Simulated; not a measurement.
**C2H7AlO (SMILES [CH3][Al]([CH3])[OH]) at r2SCAN/cc-pVDZ**

What is the electronic atomisation energy of C2H7AlO at r2SCAN/cc-pVDZ? 

The results are computed with an electronic-structure code.

41 further runs of the same task are left out: 41 set aside as unsound or not needed.

### 1 The system as given

C2H7AlO has 11 atoms, charge 0, and is taken as a singlet. As SMILES, `[CH3][Al]([CH3])[OH]`. The shape is that of a PBE0-D4/def2-TZVP optimisation.

Bond lengths: C1–Al2 1.945 Å, Al2–C3 1.954 Å, Al2–O4 1.705 Å, C1–H5 1.095 Å, C1–H6 1.095 Å, C1–H7 1.092 Å, C3–H8 1.096 Å, C3–H9 1.094 Å, C3–H10 1.094 Å, O4–H11 0.955 Å. Some angles: C1–Al2–C3 124.1°, C1–Al2–O4 115.8°, C3–Al2–O4 120.1°, Al2–C1–H5 111.5°, Al2–C1–H6 111.0°, Al2–C1–H7 111.9°, Al2–C3–H8 110.5°, Al2–C3–H9 112.7°, Al2–C3–H10 111.9°, Al2–O4–H11 123.0°.

### 2 A single-point energy at r2SCAN/cc-pVDZ

Contents of in.yaml:

```yaml
crystal:
  periodic: [false, false, false]
  atoms:
    - {symbol: C, position_ang: [-0.015900, 1.513700, -1.055700]}
    - {symbol: Al, position_ang: [-0.229400, -0.242300, -0.246600]}
    - {symbol: C, position_ang: [0.537500, -0.754200, 1.475800]}
    - {symbol: O, position_ang: [-1.135900, -1.369900, -1.148400]}
    - {symbol: H, position_ang: [1.037800, 1.807200, -1.105000]}
    - {symbol: H, position_ang: [-0.523000, 2.283700, -0.464200]}
    - {symbol: H, position_ang: [-0.425500, 1.548200, -2.067700]}
    - {symbol: H, position_ang: [1.530400, -1.197100, 1.337200]}
    - {symbol: H, position_ang: [-0.068800, -1.495100, 2.004500]}
    - {symbol: H, position_ang: [0.667000, 0.108000, 2.136200]}
    - {symbol: H, position_ang: [-1.308600, -2.259500, -0.845500]}
basis:
  gaussian: {orbitals: cc-pVDZ}
output: {orbitals: {seedname: orbitals}}
hamiltonian: {xc: r2scan}
accuracy: high
```

Launch:

```sh
$ dft run in.yaml --threads 1 --pin off --max-ram 3480MiB --events-out events.jsonl --progress --plain --runs-dir runs
```

What it wrote:

```text
Warning: RAYON_NUM_THREADS=1 ignored (pool sized by the plan → 1); use --threads N
Functional definition: r2SCAN
  name "r2SCAN"
  parameter k0 = 0.174
  parameter k1 = 0.065
  parameter a1 = 4.9479
  exchange = r2scan_x(k0 = k0, k1 = k1, a1 = a1)
  correlation = r2scan_c
2241 factors; integrals over basis functions are off by at most 3.9e-9 eV
mean field evaluation 1: about -10814.6638 eV, gradient 8.6e1 eV
mean field evaluation 2: about -10789.2568 eV, gradient 1.3e2 eV
mean field evaluation 4: about -10830.8125 eV, gradient 5.4e0 eV
mean field evaluation 8: about -10830.8904 eV, gradient 3.0e-1 eV
mean field evaluation 16: about -10830.8906 eV, gradient 1.9e-5 eV
mean field -10830.89057089 eV, -398.0278870388 hartree, gradient 2.2e-8 eV, S^2 0.000000; 0 other end points of the search recorded, 0 dependent functions left out
reference -10830.89057191 eV, -398.0278870765 hartree; 20, 20 occupied and 75, 75 virtual orbitals, 2241 factors
Total energy: -10830.89057191 eV, -398.0278870765 hartree
```

It took 13 s on 1 thread of Arm Neoverse V2, shared host; peak memory 0.33 GiB.

### 3 The Al atom, same level

Contents of molecule.yaml:

```yaml
crystal:
  periodic: [false, false, false]
  atoms:
    - symbol: Al
      position_ang: [0.000000, 0.000000, 0.000000]
basis:
  gaussian: {orbitals: cc-pVDZ}
magnetization: {spin_polarized: true, initial_magnetization: 1}
hamiltonian: {xc: r2scan}
accuracy: high
```

Run the same way, it converges to -242.32730 Eh (log not shown).

### 4 The C atom

Contents of job.yaml:

```yaml
crystal:
  periodic: [false, false, false]
  atoms:
    - {symbol: C, position_ang: [0.000000, 0.000000, 0.000000]}
basis:
  gaussian:
    orbitals: cc-pVDZ
magnetization:
  spin_polarized: true
  initial_magnetization: 2
hamiltonian:
  xc: r2scan
accuracy: high
```

Run the same way, it converges to -37.82627 Eh (log not shown).

### 5 The H atom, same level

Contents of run.yaml:

```yaml
crystal:
  periodic: [false, false, false]
  atoms:
    - {symbol: H, position_ang: [0.000000, 0.000000, 0.000000]}
basis:
  gaussian: {orbitals: cc-pVDZ}
magnetization: {spin_polarized: true, initial_magnetization: 1}
hamiltonian: {xc: {name: r2SCAN}}
accuracy: high
total_charge: 0
```

Run the same way, it converges to -0.49921 Eh (log not shown).

### 6 The O atom

Contents of run.yaml:

```yaml
basis:
  gaussian:
    orbitals: cc-pVDZ
crystal:
  periodic: [false, false, false]
  atoms:
    - symbol: O
      position_ang: [0.000000, 0.000000, 0.000000]
magnetization:
  spin_polarized: true
  initial_magnetization: 2
accuracy: high
hamiltonian:
  xc: {name: r2SCAN}
```

Run the same way, it converges to -75.03225 Eh (log not shown).

### 7 Results

At r2SCAN/cc-pVDZ:

```
                     quantity          value
       molecule: total energy  -398.02789 Eh
        molecule: HOMO energy       -6.47 eV
        molecule: LUMO energy       -0.24 eV
      molecule: HOMO–LUMO gap        6.24 eV
        Al atom: total energy  -242.32730 Eh
                Al atom: ⟨S²⟩          0.760
         C atom: total energy   -37.82627 Eh
                 C atom: ⟨S²⟩          2.005
         H atom: total energy    -0.49921 Eh
                 H atom: ⟨S²⟩          0.750
         O atom: total energy   -75.03225 Eh
                 O atom: ⟨S²⟩          2.003
electronic atomisation energy      41.398 eV
```

What this shows: Taking the molecule apart into free atoms costs 41.40 eV (955 kcal/mol), before zero-point energy and without spin-orbit coupling.
